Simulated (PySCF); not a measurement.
# C₆H₁₄O₂S: NMR shifts in solvents, part 2 of 2

PySCF 2.14.0. Atoms count from 0. The steps go on from the part before.

### 5 Nuclear shieldings: WP04/pcSseg-1 in chloroform

What the job is given:

```
{"job": {"kind": "nmr", "xc": "WP04", "basis": "pcSseg-1", "solvent": "chloroform", "pop": false}, "charge": 0, "multiplicity": 1}
C     -3.991918    -0.094397     0.710323
C     -3.276976     0.766451    -0.319713
C     -1.844210     1.128945     0.043049
S     -0.788884    -0.331721     0.046394
O     -0.995334    -1.029597    -1.224731
O     -0.972119    -1.049657     1.310361
C      0.880332     0.334415     0.043955
C      1.880817    -0.808183     0.102528
C      3.318831    -0.316541     0.099988
H     -4.013788     0.396533     1.696147
H     -5.031182    -0.280859     0.402581
H     -3.490576    -1.063662     0.839835
H     -3.258369     0.256767    -1.296611
H     -3.822704     1.712609    -0.471447
H     -1.407074     1.814603    -0.698930
H     -1.755358     1.573773     1.046301
H      0.958701     0.998686     0.919171
H      0.984042     0.928472    -0.877202
H      1.675013    -1.402512     1.006669
H      1.697012    -1.472926    -0.756532
H      4.021663    -1.161916     0.135108
H      3.545334     0.266685    -0.806720
H      3.527473     0.325540     0.970600
```

Method: GIAO WP04/pcSseg-1 NMR shielding, non-relativistic, IEF-PCM chloroform.

The log of the run:

```text
coarse grid: 18992 points
cycle   1  E = -798.0457369217  dE =  1.357e+00  |g| = 1.602e+00  |ddm| = 4.366e+00
cycle   2  E = -796.7137465723  dE =  1.332e+00  |g| = 3.033e+00  |ddm| = 3.670e+00
cycle   3  E = -798.4790996383  dE = -1.765e+00  |g| = 4.045e-01  |ddm| = 2.958e+00
cycle   4  E = -798.5143706623  dE = -3.527e-02  |g| = 1.418e-01  |ddm| = 4.412e-01
cycle   5  E = -798.5191789276  dE = -4.808e-03  |g| = 3.044e-02  |ddm| = 1.167e-01
cycle   6  E = -798.5193648391  dE = -1.859e-04  |g| = 7.872e-03  |ddm| = 3.547e-02
cycle   7  E = -798.5193764153  dE = -1.158e-05  |g| = 3.288e-03  |ddm| = 8.208e-03
cycle   8  E = -798.5193781113  dE = -1.696e-06  |g| = 1.253e-03  |ddm| = 3.078e-03
final grid: 176624 points
cycle   9  E = -798.6299418124  dE = -7.118e-05  |g| = 1.300e-02  |ddm| = 3.831e-02
cycle  10  E = -798.6298792334  dE =  6.258e-05  |g| = 2.173e-02  |ddm| = 2.543e-02
cycle  11  E = -798.6299779001  dE = -9.867e-05  |g| = 3.249e-03  |ddm| = 1.709e-02
cycle  12  E = -798.6299799295  dE = -2.029e-06  |g| = 2.806e-04  |ddm| = 2.320e-03
cycle  13  E = -798.6299799288  dE =  7.340e-10  |g| = 3.162e-04  |ddm| = 4.387e-04
cycle  14  E = -798.6299799464  dE = -1.758e-08  |g| = 4.844e-05  |ddm| = 2.409e-04
cycle  15  E = -798.6299799468  dE = -4.295e-10  |g| = 1.464e-05  |ddm| = 4.839e-05
converged SCF energy = -798.6299799468

GIAO shielding tensors (ppm)
atom      isotropic    diamagn.    paramagn.     s11        s22        s33       span
  0 C      156.131     245.181     -89.050    146.133    152.971    169.290     23.158
  1 C      151.400     247.959     -96.559    141.076    152.065    161.059     19.983
  2 C      110.630     262.354    -151.725     88.996     95.217    147.676     58.680
  3 S      146.911    1062.667    -915.756     -4.979    163.246    282.467    287.445
  4 O      146.558     407.694    -261.136     81.920     90.142    267.611    185.691
  5 O      128.216     407.606    -279.390     79.151     80.258    225.239    146.087
  6 C      109.807     263.707    -153.900     82.631     93.620    153.171     70.539
  7 C      154.318     251.127     -96.809    145.519    157.489    159.945     14.427
  8 C      156.738     244.419     -87.681    148.272    149.156    172.786     24.514
  9 H       30.599      27.856       2.743     27.134     28.588     36.073      8.939
 10 H       30.460      22.927       7.532     26.237     27.559     37.583     11.346
 11 H       29.915      30.870      -0.954     24.665     31.315     33.766      9.101
 12 H       29.373      31.238      -1.865     25.328     29.230     33.561      8.233
 13 H       29.919      26.358       3.562     24.650     28.414     36.694     12.044
 14 H       28.667      35.923      -7.256     24.468     29.427     32.105      7.638
 15 H       28.762      35.258      -6.496     25.470     28.872     31.943      6.473
 16 H       28.793      37.199      -8.406     25.110     30.083     31.186      6.076
 17 H       28.965      37.360      -8.395     25.239     30.060     31.595      6.356
 18 H       29.709      33.464      -3.755     24.258     30.998     33.872      9.613
 19 H       29.735      33.553      -3.818     24.225     31.011     33.967      9.742
 20 H       30.161      25.553       4.607     25.900     27.487     37.095     11.194
 21 H       30.601      28.948       1.653     26.438     28.934     36.433      9.995
 22 H       30.602      28.807       1.795     26.420     28.924     36.462     10.043
```

Run time: 46 s. Hardware: 1 thread of Intel Xeon Platinum 8488C, shared host; peak memory 1.2 GiB.

This run: δ C2 62.9, C1 20.3, C0 16.7, S3 315, H14 2.75, H12 1.86 ppm (means over like atoms).

### 6 NMR shieldings: wB97X-D/pcSseg-1 in chloroform

Settings changed since step 5:

```diff
@@ -1,2 +1,2 @@
-{"job": {"kind": "nmr", "xc": "WP04", "basis": "pcSseg-1", "solvent": "chloroform", "pop": false}, "charge": 0, "multiplicity": 1}
+{"job": {"kind": "nmr", "xc": "wB97X-D", "basis": "pcSseg-1", "solvent": "chloroform", "pop": false}, "charge": 0, "multiplicity": 1}
 C     -3.991918    -0.094397     0.710323
```

With the program's defaults for keys left out, this is: GIAO wB97X-D/pcSseg-1 NMR shielding, non-relativistic, IEF-PCM chloroform.

The log of the run:

```text
coarse grid: 18992 points
cycle   1  E = -785.1318290609  dE =  1.799e+00  |g| = 1.193e+00  |ddm| = 4.193e+00
cycle   2  E = -784.9060630487  dE =  2.258e-01  |g| = 1.686e+00  |ddm| = 2.079e+00
cycle   3  E = -785.3974951234  dE = -4.914e-01  |g| = 6.332e-02  |ddm| = 1.210e+00
cycle   4  E = -785.3983160546  dE = -8.209e-04  |g| = 3.322e-02  |ddm| = 7.768e-02
cycle   5  E = -785.3985861213  dE = -2.701e-04  |g| = 4.421e-03  |ddm| = 2.907e-02
cycle   6  E = -785.3985912229  dE = -5.102e-06  |g| = 1.589e-03  |ddm| = 6.528e-03
final grid: 176624 points
cycle   7  E = -785.4795979913  dE = -2.843e-04  |g| = 6.267e-03  |ddm| = 4.917e-02
cycle   8  E = -785.4796010095  dE = -3.018e-06  |g| = 6.106e-03  |ddm| = 1.119e-02
cycle   9  E = -785.4796079089  dE = -6.899e-06  |g| = 1.198e-03  |ddm| = 4.460e-03
cycle  10  E = -785.4796081272  dE = -2.184e-07  |g| = 5.156e-04  |ddm| = 1.344e-03
cycle  11  E = -785.4796081858  dE = -5.857e-08  |g| = 1.017e-04  |ddm| = 5.715e-04
cycle  12  E = -785.4796081878  dE = -1.992e-09  |g| = 5.147e-05  |ddm| = 1.350e-04
cycle  13  E = -785.4796081883  dE = -4.909e-10  |g| = 1.092e-05  |ddm| = 5.203e-05
converged SCF energy = -785.4796081883

GIAO shielding tensors (ppm)
atom      isotropic    diamagn.    paramagn.     s11        s22        s33       span
  0 C      169.739     244.854     -75.115    159.347    167.203    182.667     23.320
  1 C      167.379     246.305     -78.926    158.303    167.996    175.836     17.533
  2 C      124.295     260.650    -136.355    105.166    107.813    159.907     54.741
  3 S      176.697    1057.485    -880.788     28.349    193.122    308.622    280.273
  4 O      156.656     404.814    -248.158     79.453     98.017    292.500    213.047
  5 O      136.451     404.714    -268.263     76.542     87.435    245.377    168.835
  6 C      122.951     261.930    -138.979     96.960    105.429    166.464     69.504
  7 C      170.389     249.397     -79.008    163.001    172.356    175.810     12.809
  8 C      170.667     243.563     -72.897    162.136    163.436    186.428     24.292
  9 H       30.429      27.629       2.800     26.680     28.208     36.400      9.720
 10 H       30.233      24.303       5.930     25.535     27.112     38.053     12.518
 11 H       29.718      29.199       0.519     24.000     31.113     34.041     10.041
 12 H       29.206      30.348      -1.142     24.871     28.851     33.896      9.026
 13 H       29.733      27.465       2.268     23.947     28.038     37.215     13.268
 14 H       28.547      34.817      -6.270     24.118     29.184     32.341      8.223
 15 H       28.662      34.220      -5.558     25.215     28.695     32.076      6.862
 16 H       28.681      35.980      -7.298     24.861     29.957     31.226      6.365
 17 H       28.889      36.090      -7.201     25.031     29.941     31.696      6.665
 18 H       29.560      32.524      -2.965     23.599     30.798     34.281     10.682
 19 H       29.579      32.539      -2.960     23.532     30.810     34.396     10.864
 20 H       29.914      26.064       3.851     25.150     27.060     37.534     12.384
 21 H       30.420      28.357       2.063     25.844     28.601     36.814     10.971
 22 H       30.421      28.275       2.145     25.819     28.593     36.850     11.030
```

Run time: 58 s. Hardware: 1 thread of Intel Xeon Platinum 8488C, shared host; peak memory 1.3 GiB.

This run: δ C2 61.7, C1 16.4, C0 15.1, S3 317, H14 2.67, H12 1.84 ppm (means over like atoms).

### 7 Run by run: NMR shifts

Shifts (ppm) of some atoms, chosen among heavy atoms and hydrogens apart, means over like atoms, with basis size and wall time:

```
                           run    C2    C1    C0   H14   H12   S3     O4  functions  time
   PBE0/pcSseg-1 in chloroform  61.6  16.8  15.1  2.71  1.88  314  198.3        230  48 s
     PBE0/pcSseg-1 in methanol  61.9  17.0  15.2  2.86  1.84  316  195.2        230  45 s
   WP04/pcSseg-1 in chloroform  62.9  20.3  16.7  2.75  1.86  315  187.5        230  46 s
wB97X-D/pcSseg-1 in chloroform  61.7  16.4  15.1  2.67  1.84  317  193.1        230  58 s
```

### 8 Outcome

The summary covers parts 1 to 2.

```
                                                                           quantity                 value
                                                                        point group                    C1
                                               rotational constants (main isotopes)  3.50, 0.69, 0.67 GHz
13C shifts against TMS (PBE0/pcSseg-1, chloroform, means over atoms taken as alike)  61.6, 16.8, 15.1 ppm
 1H shifts against TMS (PBE0/pcSseg-1, chloroform, means over atoms taken as alike)  2.71, 1.88, 1.17 ppm
                                 33S shifts against CS2 (PBE0/pcSseg-1, chloroform)               314 ppm
17O shifts against H2O (PBE0/pcSseg-1, chloroform, means over atoms taken as alike)             198.3 ppm
                                      range of the shift of O4 (PBE0/pcSseg-1 runs)    195.2 to 198.3 ppm
```

Relaxing lowered the energy by 0.246 eV in 8 steps; the close pair that moved most is C2–S3, from 1.864 to 1.802 Å. No frequency check was run at this level, so the end point may be a saddle. At PBE0/pcSseg-1: The widest tensor belongs to S3: span 282 ppm, with a paramagnetic part of -875 ppm. At one level, PBE0/pcSseg-1: Across the 2 runs the shift of O4 (with its like atoms) moves most, between 195.2 (PBE0/pcSseg-1 in methanol) and 198.3 ppm (PBE0/pcSseg-1 in chloroform).
